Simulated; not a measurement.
# C2H4BFO2: two torsions

Aim: map the energy of C₂H₄BFO₂, SMILES BC(O)=C(O)F over two coordinates, and find its wells, ridges and stiffness.

Program: an electronic-structure code. Level of theory: RKS r2SCAN0-D4/def2-SVP. These are calculated values, not measurements.

**1. Where the work starts**

10 atoms, charge 0, spin multiplicity 1.

Atoms are counted from 1 here; the program's logs count them from 0.

Bond lengths: B1–C2 1.504 Å, B1–H7 1.218 Å, B1–H8 1.228 Å, C2–O3 1.380 Å, C2–C4 1.395 Å, O3–H9 0.973 Å, C4–O5 1.322 Å, C4–F6 1.318 Å, O5–H10 0.989 Å. Angles: C2–B1–H7 122.0°, C2–B1–H8 120.4°, H7–B1–H8 117.7°, B1–C2–O3 126.4°, B1–C2–C4 118.6°, O3–C2–C4 115.1°, C2–O3–H9 106.2°, C2–C4–O5 126.8°, C2–C4–F6 121.6°, O5–C4–F6 111.6°, C4–O5–H10 105.4°.

As a file:

```tsv
atom	x (Å)	y (Å)	z (Å)
B1	0.97585	-0.48310	-0.71225
C2	0.18912	-0.00435	0.47719
O3	0.62190	0.02335	1.78727
C4	-1.10811	0.46537	0.27354
O5	-1.75143	0.54124	-0.87900
F6	-1.84981	0.89985	1.27207
H7	2.11254	-0.90604	-0.60529
H8	0.48041	-0.45726	-1.83609
H9	1.52972	-0.32800	1.78172
H10	-1.11718	0.19776	-1.55617
```

This geometry comes from a loose relaxation at PBE in a small basis, which is not shown.

**2. Geometry optimisation**

input.yaml

```yaml
crystal:
  periodic: [false, false, false]
  atoms:
    - { symbol: B, position_ang: [0.975853, -0.483099, -0.712245] }
    - { symbol: C, position_ang: [0.189122, -0.004353, 0.477195] }
    - { symbol: O, position_ang: [0.621898, 0.023346, 1.78727] }
    - { symbol: C, position_ang: [-1.108108, 0.465368, 0.27354] }
    - { symbol: O, position_ang: [-1.751434, 0.54124, -0.878998] }
    - { symbol: F, position_ang: [-1.849815, 0.899851, 1.272065] }
    - { symbol: H, position_ang: [2.112536, -0.906045, -0.605289] }
    - { symbol: H, position_ang: [0.480411, -0.457265, -1.836092] }
    - { symbol: H, position_ang: [1.529716, -0.328005, 1.781721] }
    - { symbol: H, position_ang: [-1.11718, 0.197762, -1.556166] }
basis:
  gaussian: { orbitals: def2-SVP }
hamiltonian:
  xc: { name: r2SCAN0 }
  dispersion: d4
output:
  forces: true
relax:
  f_tol: 0.003
  max_steps: 120
```

The run is started by

```sh
$ dft run input.yaml --threads 1 --pin off --max-ram 2560MiB --backend cpu --events-out ev --progress --plain --runs-dir out
```

What it wrote:

```text
Warning: RAYON_NUM_THREADS=1 ignored (pool sized by the plan → 1); use --threads N
The last accepted step is kept in <dir> (removed where the run ends without a failure and the disk answers)
Engine: dft, x86_64-unknown-linux-gnu
Functional definition: r2SCAN0
  parameter a = 0.25
  parameter k0 = 0.174
  parameter k1 = 0.065
  parameter a1 = 4.9479
  exchange = (1 - a)*r2scan_x(k0 = k0, k1 = k1, a1 = a1) + a*exact_x
  correlation = r2scan_c
1145 factors; integrals over basis functions are off by at most 4.1e-4 eV
mean field evaluation 1: about -9606.9318 eV, gradient 4.8e1 eV
mean field evaluation 2: about -9603.7501 eV, gradient 6.2e1 eV
mean field evaluation 4: about -9611.4618 eV, gradient 3.4e0 eV
mean field evaluation 8: about -9611.5382 eV, gradient 1.0e-1 eV
mean field evaluation 16: about -9611.5382 eV, gradient 4.2e-5 eV
mean field -9611.53818294 eV, -353.2175132884 hartree, gradient 4.2e-5 eV, S^2 0.000000; 0 other end points of the search recorded, 0 dependent functions left out
the calculation of the forces begins
reference -9611.53818889 eV, -353.2175135071 hartree; 23, 23 occupied and 81, 81 virtual orbitals, 1145 factors
relax step   1: F+E_penalty+E_count = -9611.59005491 eV  Δ(F+E_penalty+E_count) = +0.000e0 eV  max|allowed force component| = 1.068e0 eV/Å  Δτ_max = 0.0000 Å  (27 SCF iters, accepted)
these checks for a lower state are left out or cut short: starts, cluster_reference, orbital_swaps, neighbouring_geometries, increment
1145 factors; integrals over basis functions are off by at most 3.9e-4 eV
mean field -9611.59497080 eV, -353.2196002038 hartree, gradient 9.4e-6 eV, S^2 0.000000; 0 other end points of the search recorded, 0 dependent functions left out
the calculation of the forces begins
reference -9611.59497673 eV, -353.2196004218 hartree; 23, 23 occupied and 81, 81 virtual orbitals, 1145 factors
relax step   2: F+E_penalty+E_count = -9611.64696586 eV  Δ(F+E_penalty+E_count) = -5.691e-2 eV  max|allowed force component| = 4.239e-1 eV/Å  Δτ_max = 0.0271 Å  (31 SCF iters, accepted)
these checks for a lower state are left out or cut short: starts, cluster_reference, orbital_swaps, neighbouring_geometries, increment
1145 factors; integrals over basis functions are off by at most 3.9e-4 eV
mean field -9611.60288213 eV, -353.2198909397 hartree, gradient 9.1e-6 eV, S^2 0.000000; 0 other end points of the search recorded, 0 dependent functions left out
the calculation of the forces begins
reference -9611.60288806 eV, -353.2198911579 hartree; 23, 23 occupied and 81, 81 virtual orbitals, 1145 factors
relax step   3: F+E_penalty+E_count = -9611.65490913 eV  Δ(F+E_penalty+E_count) = -7.943e-3 eV  max|allowed force component| = 6.955e-2 eV/Å  Δτ_max = 0.0223 Å  (31 SCF iters, accepted)
these checks for a lower state are left out or cut short: starts, cluster_reference, orbital_swaps, neighbouring_geometries, increment
1145 factors; integrals over basis functions are off by at most 3.9e-4 eV
mean field evaluation 32: about -9611.5513 eV, gradient 5.1e-1 eV
mean field -9611.60355810 eV, -353.2199157811 hartree, gradient 2.1e-5 eV, S^2 0.000000; 0 other end points of the search recorded, 0 dependent functions left out
the calculation of the forces begins
reference -9611.60356404 eV, -353.2199159997 hartree; 23, 23 occupied and 81, 81 virtual orbitals, 1145 factors
relax step   4: F+E_penalty+E_count = -9611.65557541 eV  Δ(F+E_penalty+E_count) = -6.663e-4 eV  max|allowed force component| = 3.443e-2 eV/Å  Δτ_max = 0.0111 Å  (24 SCF iters, accepted)
these checks for a lower state are left out or cut short: starts, cluster_reference, orbital_swaps, neighbouring_geometries, increment
1145 factors; integrals over basis functions are off by at most 3.9e-4 eV
mean field -9611.60380392 eV, -353.2199248152 hartree, gradient 2.2e-5 eV, S^2 0.000000; 0 other end points of the search recorded, 0 dependent functions left out
the calculation of the forces begins
reference -9611.60380988 eV, -353.2199250341 hartree; 23, 23 occupied and 81, 81 virtual orbitals, 1145 factors
relax step   5: F+E_penalty+E_count = -9611.65580663 eV  Δ(F+E_penalty+E_count) = -2.312e-4 eV  max|allowed force component| = 1.289e-2 eV/Å  Δτ_max = 0.0113 Å  (24 SCF iters, accepted)
these checks for a lower state are left out or cut short: starts, cluster_reference, orbital_swaps, neighbouring_geometries, increment
1145 factors; integrals over basis functions are off by at most 3.9e-4 eV
mean field -9611.60381461 eV, -353.2199252080 hartree, gradient 5.7e-5 eV, S^2 0.000000; 0 other end points of the search recorded, 0 dependent functions left out
the calculation of the forces begins
reference -9611.60382057 eV, -353.2199254270 hartree; 23, 23 occupied and 81, 81 virtual orbitals, 1145 factors
relax step   6: F+E_penalty+E_count = -9611.65581780 eV  Δ(F+E_penalty+E_count) = -1.117e-5 eV  max|allowed force component| = 4.679e-3 eV/Å  Δτ_max = 0.0011 Å  (20 SCF iters, accepted)
these checks for a lower state are left out or cut short: starts, cluster_reference, orbital_swaps, neighbouring_geometries, increment
1145 factors; integrals over basis functions are off by at most 3.9e-4 eV
mean field -9611.60381538 eV, -353.2199252363 hartree, gradient 1.6e-5 eV, S^2 0.000000; 0 other end points of the search recorded, 0 dependent functions left out
the calculation of the forces begins
reference -9611.60382134 eV, -353.2199254552 hartree; 23, 23 occupied and 81, 81 virtual orbitals, 1145 factors
relax step   7: F+E_penalty+E_count = -9611.65581820 eV  Δ(F+E_penalty+E_count) = -3.985e-7 eV  max|allowed force component| = 1.255e-3 eV/Å  Δτ_max = 0.0003 Å  (19 SCF iters, accepted)
1145 factors; integrals over basis functions are off by at most 3.9e-4 eV
mean field evaluation 64: about -9611.6038 eV, gradient 1.8e-3 eV
mean field -9611.60381538 eV, -353.2199252363 hartree, gradient 1.6e-5 eV, S^2 0.000000; 1 other end points of the search recorded, 0 dependent functions left out
the calculation of the forces begins
reference -9611.60382134 eV, -353.2199254552 hartree; 23, 23 occupied and 81, 81 virtual orbitals, 1145 factors
Total energy: -9611.65582415 eV, -353.2218365233 hartree
Atom 0 at     0.981636    -0.485477    -0.711812 Å, force     0.000066    -0.000047    -0.000228 eV/Å
Atom 1 at     0.185832    -0.005062     0.462654 Å, force     0.000121     0.000048     0.001255 eV/Å
Atom 2 at     0.613646     0.022561     1.762835 Å, force    -0.000203    -0.000012    -0.000943 eV/Å
Atom 3 at    -1.091084     0.458232     0.269513 Å, force    -0.000354     0.000134    -0.000142 eV/Å
Atom 4 at    -1.747115     0.544276    -0.856680 Å, force     0.000024    -0.000069    -0.000173 eV/Å
Atom 5 at    -1.809895     0.882061     1.262375 Å, force     0.000175    -0.000065    -0.000105 eV/Å
Atom 6 at     2.104817    -0.898533    -0.579338 Å, force    -0.000078     0.000005    -0.000067 eV/Å
Atom 7 at     0.507678    -0.467845    -1.825983 Å, force     0.000031     0.000022    -0.000051 eV/Å
Atom 8 at     1.506948    -0.319068     1.779471 Å, force     0.000282    -0.000063     0.000362 eV/Å
Atom 9 at    -1.169463     0.217654    -1.560034 Å, force    -0.000066     0.000047     0.000092 eV/Å
Dipole moment:     0.177688    -0.113107    -0.301809 e Å
```

Wall time 38 s (1 thread of Intel Xeon Platinum 8488C (Sapphire Rapids), shared host); peak memory 0.26 GiB.

The steps of the relaxation:

```tsv
step	energy from step 1 (eV)	largest force component (eV/Å)
1	0.0000	1.0677
2	-0.0569	0.4239
3	-0.0649	0.0696
4	-0.0655	0.0344
5	-0.0658	0.0129
6	-0.0658	0.0047
7	-0.0658	0.0013
```

Close pairs (by a distance rule), those that changed most:

```tsv
bond	before (Å)	after (Å)	change (Å)
C2–C4	1.395	1.372	-0.023
O5–H10	0.989	0.967	-0.022
C4–F6	1.318	1.297	-0.021
B1–H8	1.228	1.211	-0.018
O3–H9	0.973	0.957	-0.017
C4–O5	1.322	1.306	-0.016
B1–H7	1.218	1.204	-0.013
C2–O3	1.380	1.369	-0.011
```

**3. The grid**

First coordinate, dihedral C2–C4–O5–H10: 18 values from −180 to 160 °, periodic. Second coordinate, dihedral H7–B1–C2–C4: 18 values from −180 to 160 °, periodic.

Nothing else is relaxed (all other coordinates rigid). Energies count from the relaxed molecule at the same level. Points are written as (first, second).

Below, 3 of the grid's runs; all are launched alike.

**4. Point (0°, −180°)**

input.yaml

```yaml
crystal:
  periodic: [false, false, false]
  atoms:
    - { symbol: B, position_ang: [0.981636, -0.485477, -0.711812] }
    - { symbol: C, position_ang: [0.185832, -0.005062, 0.462654] }
    - { symbol: O, position_ang: [0.613645, 0.02256, 1.762836] }
    - { symbol: C, position_ang: [-1.091083, 0.458233, 0.269513] }
    - { symbol: O, position_ang: [-1.747114, 0.54428, -0.85668] }
    - { symbol: F, position_ang: [-1.809894, 0.882063, 1.262375] }
    - { symbol: H, position_ang: [2.104817, -0.898533, -0.579338] }
    - { symbol: H, position_ang: [0.507678, -0.467845, -1.825983] }
    - { symbol: H, position_ang: [1.506947, -0.319071, 1.779471] }
    - { symbol: H, position_ang: [-1.169455, 0.217674, -1.560037] }
basis:
  gaussian: { orbitals: def2-SVP }
hamiltonian:
  xc: { name: r2SCAN0 }
  dispersion: d4
output:
  forces: true
```

The run is started by

```sh
$ dft run input.yaml --threads 1 --pin off --max-ram 2560MiB --backend cpu --events-out ev --progress --plain --runs-dir out
```

What it wrote:

```text
Warning: RAYON_NUM_THREADS=1 ignored (pool sized by the plan → 1); use --threads N
Engine: dft, x86_64-unknown-linux-gnu
Functional definition: r2SCAN0
  parameter a = 0.25
  parameter k0 = 0.174
  parameter k1 = 0.065
  parameter a1 = 4.9479
  exchange = (1 - a)*r2scan_x(k0 = k0, k1 = k1, a1 = a1) + a*exact_x
  correlation = r2scan_c
1035 factors; integrals over basis functions are off by at most 1.3e-3 eV
mean field evaluation 1: about -9606.6949 eV, gradient 4.8e1 eV
mean field evaluation 2: about -9604.2522 eV, gradient 5.9e1 eV
mean field evaluation 4: about -9611.2932 eV, gradient 3.1e0 eV
mean field evaluation 8: about -9611.6035 eV, gradient 4.0e-1 eV
mean field evaluation 16: about -9611.6038 eV, gradient 2.4e-4 eV
mean field -9611.60381341 eV, -353.2199251639 hartree, gradient 6.6e-5 eV, S^2 0.000000; 0 other end points of the search recorded, 0 dependent functions left out
the calculation of the forces begins
reference -9611.60381937 eV, -353.2199253828 hartree; 23, 23 occupied and 81, 81 virtual orbitals, 1035 factors
Total energy: -9611.65582218 eV, -353.2218364509 hartree
Atom 0 at     0.981636    -0.485477    -0.711812 Å, force     0.000049    -0.000042    -0.000221 eV/Å
Atom 1 at     0.185832    -0.005062     0.462654 Å, force     0.000094     0.000059     0.001258 eV/Å
Atom 2 at     0.613645     0.022560     1.762836 Å, force    -0.000148    -0.000032    -0.000945 eV/Å
Atom 3 at    -1.091083     0.458233     0.269513 Å, force    -0.000331     0.000141    -0.000087 eV/Å
Atom 4 at    -1.747114     0.544280    -0.856680 Å, force     0.000059    -0.000065    -0.000224 eV/Å
Atom 5 at    -1.809894     0.882063     1.262375 Å, force     0.000175    -0.000080    -0.000122 eV/Å
Atom 6 at     2.104817    -0.898533    -0.579338 Å, force    -0.000078     0.000006    -0.000064 eV/Å
Atom 7 at     0.507678    -0.467845    -1.825983 Å, force     0.000025     0.000026    -0.000064 eV/Å
Atom 8 at     1.506947    -0.319071     1.779471 Å, force     0.000245    -0.000048     0.000366 eV/Å
Atom 9 at    -1.169455     0.217674    -1.560037 Å, force    -0.000089     0.000035     0.000105 eV/Å
Dipole moment:     0.177691    -0.113102    -0.301812 e Å
```

It took 4.9 s on 1 thread of Intel Xeon Platinum 8488C (Sapphire Rapids), shared host; peak memory 0.24 GiB.

On the map this point reads 0.0 kcal/mol.

(Part 1 of 2 ends here.)
